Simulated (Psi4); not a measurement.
# C2H3IO (acetyl iodide) at HF/3-21G

Aim: the vertical ionisation energy of C2H3IO (acetyl iodide) at HF/3-21G, from 2 runs. 

The results are computed with Psi4 1.11.

4 further runs of the same task are left out: 4 that didn't finish.

## 1. The system as given

The species is C2H3IO (7 atoms), meant as a singlet with charge 0. SMILES: `CC(=O)I`. The coordinates come from a PBE0-D4/def2-TZVP relaxation.

Bond lengths: C1–C2 1.492 Å, C2–O3 1.175 Å, C2–I4 2.199 Å, C1–H5 1.090 Å, C1–H6 1.091 Å, C1–H7 1.091 Å. Angles: C1–C2–O3 128.0°, C1–C2–I4 111.9°, O3–C2–I4 120.1°, C2–C1–H5 109.4°, C2–C1–H6 109.1°, C2–C1–H7 109.2°, H5–C1–H6 110.8°, H5–C1–H7 110.9°, H6–C1–H7 107.4°.

## 2. The energy at HF/3-21G

c2h3io.dat

```
memory 2.2 GB

molecule mol {
  C      0.52415334     1.22550629     0.31424256
  C     -0.05446191    -1.51735559     0.01889726
  O      1.06467170    -3.24768332     0.84703194
  I     -3.45560988    -2.14185338    -2.28503793
  H      2.21373857     1.44828610     1.47256908
  H      0.79788016     2.06352424    -1.54974550
  H     -1.09035308     2.16961346     1.18204259
  units bohr
  symmetry c1
}

set globals {
  basis         3-21G
  reference     rhf
  puream        true
  e_convergence 1e-09
  d_convergence 1e-08
  scf_type      pk
}

E, wfn = energy('scf', return_wfn=True)
oeprop(wfn, 'LOWDIN_CHARGES', 'MULLIKEN_CHARGES', 'DIPOLE')
```

Run with:

```sh
psi4 c2h3io.dat c2h3io.out -n 1
```

c2h3io.out, shortened:

```text
[...]
  Running in c1 symmetry.
[...]
  Nuclear repulsion =  294.665735054343770
[...]
  Multiplicity = 1
[...]
  Nalpha       = 38
  Nbeta        = 38
[...]
    Number of basis functions: 64
[...]
   @RHF iter   1: -7038.64334937352396   -1.69272e+00   7.91612e-03 ADIIS/DIIS
[...]
   @RHF iter  12: -7038.78719027902116   -1.72804e-11   6.64977e-09 DIIS
[...]
    Orbital Energies [Eh]
    ---------------------
    Doubly Occupied:
       1A   -1169.999119     2A   -180.041526     3A   -168.283989
       4A   -168.283037     5A   -168.283030     6A    -37.812509
       7A    -32.704069     8A    -32.700462     9A    -32.700329
      10A    -24.155004    11A    -24.153564    12A    -24.153447
      13A    -24.149929    14A    -24.149928    15A    -20.519094
      16A    -11.356308    17A    -11.215169    18A     -7.242659
      19A     -5.375540    20A     -5.365008    21A     -5.364558
      22A     -2.418594    23A     -2.414402    24A     -2.413788
      25A     -2.402498    26A     -2.402488    27A     -1.482079
      28A     -1.063622    29A     -0.880940    30A     -0.754340
      31A     -0.672393    32A     -0.656283    33A     -0.648863
      34A     -0.575324    35A     -0.547980    36A     -0.391942
[...]
  @RHF Final Energy: -7038.78719027902116
   => Energetics <=
    Nuclear Repulsion Energy =            294.6657350543437701
    One-Electron Energy =              -10269.9625153596225573
    Two-Electron Energy =                2936.5095900262567739
    Total Energy =                      -7038.7871902790211607
[...]
 Multipole Moments:
 ------------------------------------------------------------------------------------
     Multipole            Electronic (a.u.)      Nuclear  (a.u.)        Total (a.u.)
 ------------------------------------------------------------------------------------
 L = 1.  Multiply by 2.5417464519 to convert [e a0] to [Debye]
 Dipole X            :        -14.9864675           15.2447156            0.2582481
 Dipole Y            :         -7.0252819            8.2402749            1.2149929
 Dipole Z            :         -9.9932062           10.1249705            0.1317644
 Magnitude           :                                                    1.2491044
[...]
  Mulliken Charges: (a.u.)
   Center  Symbol    Alpha    Beta     Spin     Total
       1     C     3.34448  3.34448  0.00000 -0.68896
       2     C     2.86464  2.86464  0.00000  0.27072
       3     O     4.23501  4.23501  0.00000 -0.47003
       4     I    26.45411 26.45411  0.00000  0.09178
       5     H     0.36738  0.36738  0.00000  0.26524
       6     H     0.36715  0.36715  0.00000  0.26570
       7     H     0.36723  0.36723  0.00000  0.26554
   Total alpha = 38.00000, Total beta = 38.00000, Total charge =  0.00000
  Lowdin Charges: (a.u.)
[...]
```

It took 2.8 s on 1 thread of AMD EPYC 7B13 (Zen 3), shared host; peak memory 0.21 GiB.

## 3. The doublet cation: energy and forces at UHF/3-21G

c2h3io.xyz

```xyz
7
C2H3IO
C      0.277370     0.648510     0.166290
C     -0.028820    -0.802950     0.010000
O      0.563400    -1.718600     0.448230
I     -1.828630    -1.133420    -1.209190
H      1.171460     0.766400     0.779250
H      0.422220     1.091970    -0.820090
H     -0.576990     1.148110     0.625510
```

c2h3io_ase.py

```python
import numpy as np
from ase.calculators.psi4 import Psi4
from ase.io import read

mol = read('c2h3io.xyz')
calc = Psi4(atoms=mol, method='scf', basis='3-21G', memory='2200MB', num_threads=1, charge=1, multiplicity=2, label='calc', reference='uhf')
calc.psi4.set_options({'puream': True, 'e_convergence': 1e-09, 'd_convergence': 1e-08, 'scf_type': 'pk', 'maxiter': 100})
mol.calc = calc

forces = mol.get_forces()
print(f'energy: {mol.get_potential_energy():.6f} eV')
print('forces / eV A^-1')
print(np.round(forces, 5))
```

Run with:

```sh
python c2h3io_ase.py
```

calc.dat, shortened:

```text
[...]
  Running in c1 symmetry.
[...]
  Nuclear repulsion =  294.665734798570384
[...]
  Multiplicity = 2
[...]
  Nalpha       = 38
  Nbeta        = 37
[...]
    Number of basis functions: 64
[...]
   @UHF iter   1: -7038.31625682769482   -1.36562e+00   7.81547e-03 ADIIS/DIIS
[...]
   @UHF iter  22: -7038.45492770432884   -6.36646e-12   9.20238e-09 DIIS
[...]
   @S^2 Observed:                7.619974160E-01
[...]
  @UHF Final Energy: -7038.45492770432884
   => Energetics <=
    Nuclear Repulsion Energy =            294.6657347985703836
    One-Electron Energy =              -10249.0784273777244380
    Two-Electron Energy =                2915.9577648748240790
    Total Energy =                      -7038.4549277043297479
  UHF NO Occupations:
  HONO-2 :   36  A 1.9996243
  HONO-1 :   37  A 1.9945249
[...]
 Multipole Moments:
 ------------------------------------------------------------------------------------
     Multipole            Electronic (a.u.)      Nuclear  (a.u.)        Total (a.u.)
 ------------------------------------------------------------------------------------
 L = 1.  Multiply by 2.5417464519 to convert [e a0] to [Debye]
 Dipole X            :        -14.9730594           15.2447156            0.2716562
 Dipole Y            :         -6.9804557            8.2402749            1.2598192
 Dipole Z            :         -9.9859252           10.1249705            0.1390453
 Magnitude           :                                                    1.2962543
[...]
  -Total Gradient:
     Atom            X                  Y                   Z
    ------   -----------------  -----------------  -----------------
       1        0.013745712290    -0.015705211581     0.010064668378
       2       -0.065604768862     0.005476984227    -0.045113698362
       3        0.021918752685    -0.002491491933     0.015080334864
       4        0.033669988874     0.010126794761     0.022671713959
       5        0.005993441181     0.003278957022     0.003991359719
       6       -0.003688436281    -0.000404760828    -0.005010650262
       7       -0.006034689841    -0.000281271580    -0.001683728741
[...]
```

On the terminal:

```text
energy: -191526.114053 eV
forces / eV A^-1
[[-0.70683  0.80759 -0.51755]
 [ 3.37353 -0.28164  2.31984]
 [-1.12711  0.12812 -0.77546]
 [-1.73138 -0.52074 -1.16583]
 [-0.3082  -0.16861 -0.20524]
 [ 0.18967  0.02081  0.25766]
 [ 0.31032  0.01446  0.08658]]
```

Wall time 4.5 s (1 thread of AMD EPYC 7B13 (Zen 3), shared host); peak memory 0.22 GiB.

## 4. Summary of results

Level: HF/3-21G.

```
                                          quantity           value
                      singlet C2H3IO: total energy  -7038.78719 Eh
                     singlet C2H3IO: dipole moment          3.17 D
                       singlet C2H3IO: HOMO energy       -10.01 eV
                       singlet C2H3IO: LUMO energy         2.78 eV
                     singlet C2H3IO: HOMO–LUMO gap        12.80 eV
                      doublet cation: total energy  -7038.45493 Eh
doublet cation: HOMO energy (highest over α and β)       -16.88 eV
 doublet cation: LUMO energy (lowest over α and β)        -8.10 eV
                              doublet cation: ⟨S²⟩           0.762
          doublet cation: largest force on an atom      4.104 eV/Å
vertical ionisation energy (to the doublet cation)        9.041 eV
```

**Reading.** Removing an electron at fixed nuclei costs 9.04 eV (208 kcal/mol). −ε(HOMO) before ionisation, 10.01 eV, is 0.97 eV above this ionisation energy. Mulliken charges (singlet C2H3IO) run from -0.69 on C1 to +0.27 on C2. Relativity is left out (singlet C2H3IO) although the molecule holds a heavy atom. Relativity is left out (doublet cation) although the molecule holds a heavy atom.
